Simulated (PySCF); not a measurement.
# CH7B2FN2: core binding energies at several levels of theory, part 3 of 4

PySCF 2.14.0. Atoms count from 0. Earlier steps stand in the parts before.

**7. Core-electron binding energies: HF, X2C**

What the job is given:

```
{"job": {"kind": "xps", "xc": "HF"}, "charge": 0, "multiplicity": 1}
B     -2.397281    -0.142111    -0.039481
N     -1.443226     0.878536    -0.110410
B      0.004476     0.777608    -0.076393
F      0.690382     1.928505    -0.189630
N      0.695096    -0.426887     0.065674
C      2.125458    -0.581597     0.102400
H     -2.033631    -1.292962     0.079562
H     -3.575591     0.123327    -0.096387
H     -1.784936     1.829197    -0.215634
H      0.154334    -1.278901     0.146647
H      2.600509     0.404846     0.018990
H      2.469919    -1.040222     1.045257
H      2.498765    -1.203683    -0.729517
```

With the program's defaults for keys left out, this is: delta-SCF UKS HF, pcX-2 on the ionised atom, pcseg-1 elsewhere, spin-free X2C.

What it wrote:

```text
ground state, core basis on atom 0 (B), 150 functions
  cycle   1  E = -299.85239133  |g| = 5.33e-01
  cycle   2  E = -299.92311047  |g| = 2.35e-01
  cycle   3  E = -299.93292446  |g| = 7.04e-02
  cycle   4  E = -299.93412587  |g| = 1.00e-02
  cycle   5  E = -299.93415727  |g| = 2.88e-03
  cycle   6  E = -299.93415982  |g| = 7.38e-04
  cycle   7  E = -299.93416005  |g| = 2.05e-04
  E(ground) = -299.93416005 Eh
hole in B 1s of atom 0
  cycle   1  E = -292.33019379  |g| = 1.14e+00
  cycle   2  E = -292.61924306  |g| = 4.88e-01
  cycle   3  E = -292.71468364  |g| = 1.43e-01
  cycle   4  E = -292.72374930  |g| = 3.92e-02
  cycle   5  E = -292.72484801  |g| = 1.71e-02
  cycle   6  E = -292.72560316  |g| = 1.44e-02
  cycle   7  E = -292.72642636  |g| = 1.31e-02
  cycle   8  E = -292.72733091  |g| = 1.25e-02
  cycle   9  E = -292.72856156  |g| = 1.20e-02
  cycle  10  E = -292.73118583  |g| = 9.67e-03
  cycle  11  E = -292.73162093  |g| = 5.54e-03
  cycle  12  E = -292.73189608  |g| = 5.73e-03
  cycle  13  E = -292.73178650  |g| = 4.67e-03
  cycle  14  E = -292.73201125  |g| = 1.11e-03
  cycle  15  E = -292.73201536  |g| = 5.02e-04
  cycle  16  E = -292.73201578  |g| = 3.76e-04
  E(ion) = -292.73201578 Eh   <S^2> = 1.1569   hole on atom = 1.000   binding energy = 195.980 eV
ground state, core basis on atom 1 (N), 150 functions
  cycle   1  E = -299.95200351  |g| = 2.92e-02
  cycle   2  E = -299.95206672  |g| = 4.10e-03
  cycle   3  E = -299.95206988  |g| = 2.42e-03
  cycle   4  E = -299.95207098  |g| = 3.04e-04
  E(ground) = -299.95207098 Eh
hole in N 1s of atom 1
  cycle   1  E = -284.39293761  |g| = 1.85e+00
  cycle   2  E = -284.82538281  |g| = 9.90e-01
  cycle   3  E = -285.08005529  |g| = 1.07e-01
  cycle   4  E = -285.08400632  |g| = 2.55e-02
  cycle   5  E = -285.08444991  |g| = 1.46e-02
  cycle   6  E = -285.08470972  |g| = 5.66e-03
  cycle   7  E = -285.08476125  |g| = 1.72e-03
  cycle   8  E = -285.08476570  |g| = 6.03e-04
  cycle   9  E = -285.08476610  |g| = 2.43e-04
  E(ion) = -285.08476610 Eh   <S^2> = 0.7739   hole on atom = 1.000   binding energy = 404.560 eV
ground state, core basis on atom 2 (B), 150 functions
  cycle   1  E = -299.94144416  |g| = 3.47e-02
  cycle   2  E = -299.94161982  |g| = 1.03e-02
  cycle   3  E = -299.94163784  |g| = 3.98e-03
  cycle   4  E = -299.94164116  |g| = 4.71e-04
  E(ground) = -299.94164116 Eh
hole in B 1s of atom 2
  cycle   1  E = -292.28350683  |g| = 1.16e+00
  cycle   2  E = -292.55658100  |g| = 5.14e-01
  cycle   3  E = -292.65281188  |g| = 1.39e-01
  cycle   4  E = -292.66042361  |g| = 3.06e-02
  cycle   5  E = -292.66104196  |g| = 1.40e-02
  cycle   6  E = -292.66141955  |g| = 9.74e-03
  cycle   7  E = -292.66171431  |g| = 7.17e-03
  cycle   8  E = -292.66195321  |g| = 5.56e-03
  cycle   9  E = -292.66218217  |g| = 4.04e-03
  cycle  10  E = -292.66234751  |g| = 2.75e-03
  cycle  11  E = -292.66241479  |g| = 1.40e-03
  cycle  12  E = -292.66242800  |g| = 7.46e-04
  cycle  13  E = -292.66243058  |g| = 2.67e-04
  E(ion) = -292.66243058 Eh   <S^2> = 0.8423   hole on atom = 1.000   binding energy = 198.077 eV
ground state, core basis on atom 3 (F), 150 functions
  cycle   1  E = -299.99440744  |g| = 3.73e-02
  cycle   2  E = -299.99448527  |g| = 6.70e-03
  cycle   3  E = -299.99449090  |g| = 3.45e-03
  cycle   4  E = -299.99449254  |g| = 4.46e-04
  E(ground) = -299.99449254 Eh
hole in F 1s of atom 3
  cycle   1  E = -273.69128871  |g| = 2.56e+00
  cycle   2  E = -274.36496281  |g| = 1.13e+00
  cycle   3  E = -274.56864413  |g| = 7.96e-02
  cycle   4  E = -274.57018320  |g| = 1.93e-02
  cycle   5  E = -274.57036549  |g| = 9.78e-03
  cycle   6  E = -274.57042405  |g| = 2.73e-03
  cycle   7  E = -274.57042909  |g| = 5.85e-04
  cycle   8  E = -274.57042935  |g| = 2.33e-04
  E(ion) = -274.57042935 Eh   <S^2> = 0.7602   hole on atom = 1.000   binding energy = 691.824 eV
ground state, core basis on atom 4 (N), 150 functions
  cycle   1  E = -299.95254315  |g| = 6.37e-02
  cycle   2  E = -299.95290360  |g| = 3.68e-02
  cycle   3  E = -299.95310404  |g| = 2.78e-03
  cycle   4  E = -299.95310557  |g| = 4.44e-04
  E(ground) = -299.95310557 Eh
hole in N 1s of atom 4
  cycle   1  E = -284.39404232  |g| = 1.85e+00
  cycle   2  E = -284.82053359  |g| = 9.95e-01
  cycle   3  E = -285.07933097  |g| = 1.10e-01
  cycle   4  E = -285.08354018  |g| = 2.51e-02
  cycle   5  E = -285.08397838  |g| = 1.46e-02
  cycle   6  E = -285.08422541  |g| = 6.13e-03
  cycle   7  E = -285.08428368  |g| = 1.97e-03
  cycle   8  E = -285.08428901  |g| = 7.43e-04
  cycle   9  E = -285.08428962  |g| = 2.68e-04
  E(ion) = -285.08428962 Eh   <S^2> = 0.7740   hole on atom = 1.000   binding energy = 404.601 eV
ground state, core basis on atom 5 (C), 150 functions
  cycle   1  E = -299.93935129  |g| = 2.61e-02
  cycle   2  E = -299.93941374  |g| = 7.18e-03
  cycle   3  E = -299.93942298  |g| = 2.93e-03
  cycle   4  E = -299.93942478  |g| = 3.05e-04
  E(ground) = -299.93942478 Eh
hole in C 1s of atom 5
  cycle   1  E = -288.67703375  |g| = 1.49e+00
  cycle   2  E = -289.04107838  |g| = 7.28e-01
  cycle   3  E = -289.21097489  |g| = 1.03e-01
  cycle   4  E = -289.21542940  |g| = 2.41e-02
  cycle   5  E = -289.21598868  |g| = 1.59e-02
  cycle   6  E = -289.21642973  |g| = 8.80e-03
  cycle   7  E = -289.21662688  |g| = 2.83e-03
  cycle   8  E = -289.21664265  |g| = 1.01e-03
  cycle   9  E = -289.21664390  |g| = 3.27e-04
  E(ion) = -289.21664390 Eh   <S^2> = 0.7874   hole on atom = 1.000   binding energy = 291.782 eV
```

Wall time 28 s (1 thread of Arm Neoverse V1, shared host); peak memory 0.57 GiB.

The holes in one table. −ε is the ground-state orbital energy:

| hole | stands for | environment | ΔSCF (eV) | −ε (eV) | ⟨S²⟩ |
| --- | --- | --- | --- | --- | --- |
| B1s on B0 | B0 | boron bonded to N, 2 H | 195.98 (doubtful) | 206.9 | 1.157 |
| N1s on N1 | N1 | nitrogen bonded to 2 B, H | 404.56 | 423.4 | 0.774 |
| B1s on B2 | B2 | boron bonded to F, 2 N | 198.08 | 208.4 | 0.842 |
| F1s on F3 | F3 | fluorine bonded to B | 691.82 | 715.7 | 0.760 |
| N1s on N4 | N4 | nitrogen bonded to C, B, H | 404.60 | 423.4 | 0.774 |
| C1s on C5 | C5 | methyl carbon bonded to N | 291.78 | 306.5 | 0.787 |

Doubtful: the ion did not converge, its hole moved, or its ⟨S²⟩ is well above 0.75. Rows just under that mark are hardly safer.

**8. X-ray photoelectron lines: SCAN, X2C**

Same as in step 7 but for these lines:

```diff
@@ -1,2 +1,2 @@
-{"job": {"kind": "xps", "xc": "HF"}, "charge": 0, "multiplicity": 1}
+{"job": {"kind": "xps", "basis": "pcX-1"}, "charge": 0, "multiplicity": 1}
 B     -2.397281    -0.142111    -0.039481
```

Level: delta-SCF UKS SCAN, pcX-1 on the ionised atom, pcseg-1 elsewhere, spin-free X2C.

What it wrote:

```text
ground state, core basis on atom 0 (B), 129 functions
  cycle   1  E = -301.43987372  |g| = 6.21e-01
  cycle   2  E = -301.36451350  |g| = 8.91e-01
  cycle   3  E = -301.51778959  |g| = 8.93e-02
  cycle   4  E = -301.51963918  |g| = 2.71e-02
  cycle   5  E = -301.51979181  |g| = 1.18e-02
  cycle   6  E = -301.51981950  |g| = 3.74e-03
  cycle   7  E = -301.51982357  |g| = 8.97e-04
  cycle   8  E = -301.51982317  |g| = 2.83e-04
  E(ground) = -301.52897947 Eh
hole in B 1s of atom 0
  cycle   1  E = -293.91947705  |g| = 1.15e+00
  cycle   2  E = -292.24883334  |g| = 1.78e+00
  cycle   3  E = -294.07261826  |g| = 6.73e-01
  cycle   4  E = -294.28740852  |g| = 2.59e-01
  cycle   5  E = -294.31063134  |g| = 1.74e-01
  cycle   6  E = -294.32406125  |g| = 7.07e-02
  cycle   7  E = -294.32709214  |g| = 2.91e-02
  cycle   8  E = -294.32797368  |g| = 1.60e-02
  cycle   9  E = -294.32847115  |g| = 1.77e-02
  cycle  10  E = -294.32881035  |g| = 9.49e-03
  cycle  11  E = -294.32894965  |g| = 3.62e-03
  cycle  12  E = -294.32897079  |g| = 1.89e-03
  cycle  13  E = -294.32897262  |g| = 6.30e-04
  cycle  14  E = -294.32897354  |g| = 3.81e-04
  E(ion) = -294.33833471 Eh   <S^2> = 1.0206   hole on atom = 1.000   binding energy = 195.667 eV
ground state, core basis on atom 1 (N), 129 functions
  cycle   1  E = -301.52109766  |g| = 3.62e-02
  cycle   2  E = -301.52059623  |g| = 5.81e-02
  cycle   3  E = -301.52130901  |g| = 4.80e-03
  cycle   4  E = -301.52131249  |g| = 3.12e-03
  cycle   5  E = -301.52131303  |g| = 2.61e-04
  E(ground) = -301.52711154 Eh
hole in N 1s of atom 1
  cycle   1  E = -285.93794341  |g| = 1.86e+00
  cycle   2  E = -285.38292068  |g| = 2.00e+00
  cycle   3  E = -286.56727790  |g| = 4.31e-01
  cycle   4  E = -286.60207106  |g| = 2.75e-01
  cycle   5  E = -286.63364649  |g| = 4.53e-02
  cycle   6  E = -286.63429266  |g| = 2.84e-02
  cycle   7  E = -286.63458603  |g| = 5.63e-03
  cycle   8  E = -286.63459753  |g| = 1.50e-03
  cycle   9  E = -286.63459919  |g| = 6.24e-04
  cycle  10  E = -286.63459923  |g| = 2.54e-04
  E(ion) = -286.63961553 Eh   <S^2> = 0.7639   hole on atom = 1.000   binding energy = 405.109 eV
ground state, core basis on atom 2 (B), 129 functions
  cycle   1  E = -301.52194109  |g| = 3.69e-02
  cycle   2  E = -301.52144806  |g| = 5.57e-02
  cycle   3  E = -301.52215192  |g| = 7.21e-03
  cycle   4  E = -301.52216551  |g| = 1.46e-03
  cycle   5  E = -301.52216603  |g| = 5.02e-04
  cycle   6  E = -301.52216487  |g| = 1.44e-04
  E(ground) = -301.53005784 Eh
hole in B 1s of atom 2
  cycle   1  E = -293.86641417  |g| = 1.18e+00
  cycle   2  E = -292.95699691  |g| = 1.69e+00
  cycle   3  E = -294.14917049  |g| = 4.49e-01
  cycle   4  E = -294.19741254  |g| = 3.47e-01
  cycle   5  E = -294.25346087  |g| = 9.59e-02
  cycle   6  E = -294.25717192  |g| = 3.25e-02
  cycle   7  E = -294.25760537  |g| = 1.48e-02
  cycle   8  E = -294.25775456  |g| = 8.98e-03
  cycle   9  E = -294.25783163  |g| = 4.38e-03
  cycle  10  E = -294.25786707  |g| = 3.10e-03
  cycle  11  E = -294.25788057  |g| = 1.00e-03
  cycle  12  E = -294.25788087  |g| = 3.77e-04
  E(ion) = -294.26780997 Eh   <S^2> = 0.8002   hole on atom = 1.000   binding energy = 197.616 eV
ground state, core basis on atom 3 (F), 129 functions
  cycle   1  E = -301.51715586  |g| = 3.92e-02
  cycle   2  E = -301.51710702  |g| = 2.90e-02
  cycle   3  E = -301.51718782  |g| = 1.53e-02
  cycle   4  E = -301.51721851  |g| = 2.70e-03
  cycle   5  E = -301.51721985  |g| = 5.30e-04
  cycle   6  E = -301.51722064  |g| = 1.86e-04
  E(ground) = -301.52797269 Eh
hole in F 1s of atom 3
  cycle   1  E = -275.18415233  |g| = 2.57e+00
  cycle   2  E = -275.17519549  |g| = 2.04e+00
  cycle   3  E = -276.00309233  |g| = 3.55e-01
  cycle   4  E = -276.00175677  |g| = 3.15e-01
  cycle   5  E = -276.04968208  |g| = 4.71e-02
  cycle   6  E = -276.05052654  |g| = 2.54e-02
  cycle   7  E = -276.05082068  |g| = 4.27e-03
  cycle   8  E = -276.05082862  |g| = 1.82e-03
  cycle   9  E = -276.05083022  |g| = 4.21e-04
  E(ion) = -276.06820554 Eh   <S^2> = 0.7559   hole on atom = 1.000   binding energy = 692.796 eV
ground state, core basis on atom 4 (N), 129 functions
  cycle   1  E = -301.52070679  |g| = 4.43e-02
  cycle   2  E = -301.52021148  |g| = 6.62e-02
  cycle   3  E = -301.52100131  |g| = 4.99e-03
  cycle   4  E = -301.52100094  |g| = 4.57e-03
  cycle   5  E = -301.52100596  |g| = 3.98e-04
  E(ground) = -301.52679365 Eh
hole in N 1s of atom 4
  cycle   1  E = -285.94268477  |g| = 1.86e+00
  cycle   2  E = -285.26960786  |g| = 2.07e+00
  cycle   3  E = -286.56704663  |g| = 4.32e-01
  cycle   4  E = -286.61305930  |g| = 2.40e-01
  cycle   5  E = -286.63281428  |g| = 5.89e-02
  cycle   6  E = -286.63388304  |g| = 1.77e-02
  cycle   7  E = -286.63402519  |g| = 5.96e-03
  cycle   8  E = -286.63403870  |g| = 2.54e-03
  cycle   9  E = -286.63404142  |g| = 7.02e-04
  cycle  10  E = -286.63404162  |g| = 2.16e-04
  E(ion) = -286.63930319 Eh   <S^2> = 0.7632   hole on atom = 1.000   binding energy = 405.109 eV
ground state, core basis on atom 5 (C), 129 functions
  cycle   1  E = -301.51974740  |g| = 4.28e-02
  cycle   2  E = -301.51931459  |g| = 6.08e-02
  cycle   3  E = -301.52010333  |g| = 6.53e-03
  cycle   4  E = -301.52010941  |g| = 5.13e-03
  cycle   5  E = -301.52011454  |g| = 4.71e-04
  E(ground) = -301.52743820 Eh
hole in C 1s of atom 5
  cycle   1  E = -290.24869305  |g| = 1.50e+00
  cycle   2  E = -288.89370225  |g| = 1.99e+00
  cycle   3  E = -290.62504133  |g| = 5.70e-01
  cycle   4  E = -290.75520433  |g| = 3.02e-01
  cycle   5  E = -290.79020407  |g| = 8.33e-02
  cycle   6  E = -290.79253655  |g| = 3.74e-02
  cycle   7  E = -290.79309615  |g| = 1.18e-02
  cycle   8  E = -290.79315925  |g| = 5.44e-03
  cycle   9  E = -290.79318000  |g| = 2.48e-03
  cycle  10  E = -290.79318469  |g| = 1.63e-03
  cycle  11  E = -290.79318628  |g| = 5.18e-04
  cycle  12  E = -290.79318637  |g| = 1.78e-04
  E(ion) = -290.79977342 Eh   <S^2> = 0.7692   hole on atom = 1.000   binding energy = 291.915 eV
```

It took 37 s on 1 thread of Arm Neoverse V1, shared host; peak memory 0.57 GiB.

Binding energies by hole, beside the orbital energy of the ground state; the difference holds orbital relaxation and, for a density functional, its self-interaction error:

| hole | stands for | environment | ΔSCF (eV) | −ε (eV) | ⟨S²⟩ |
| --- | --- | --- | --- | --- | --- |
| B1s on B0 | B0 | boron bonded to N, 2 H | 195.67 (doubtful) | 179.9 | 1.021 |
| N1s on N1 | N1 | nitrogen bonded to 2 B, H | 405.11 | 385.9 | 0.764 |
| B1s on B2 | B2 | boron bonded to F, 2 N | 197.62 | 181.4 | 0.800 |
| F1s on F3 | F3 | fluorine bonded to B | 692.80 | 666.0 | 0.756 |
| N1s on N4 | N4 | nitrogen bonded to C, B, H | 405.11 | 385.7 | 0.763 |
| C1s on C5 | C5 | methyl carbon bonded to N | 291.91 | 274.3 | 0.769 |

Doubtful: the ion did not converge, its hole moved, or its ⟨S²⟩ is well above 0.75.

(Part 3 of 4 ends here.)
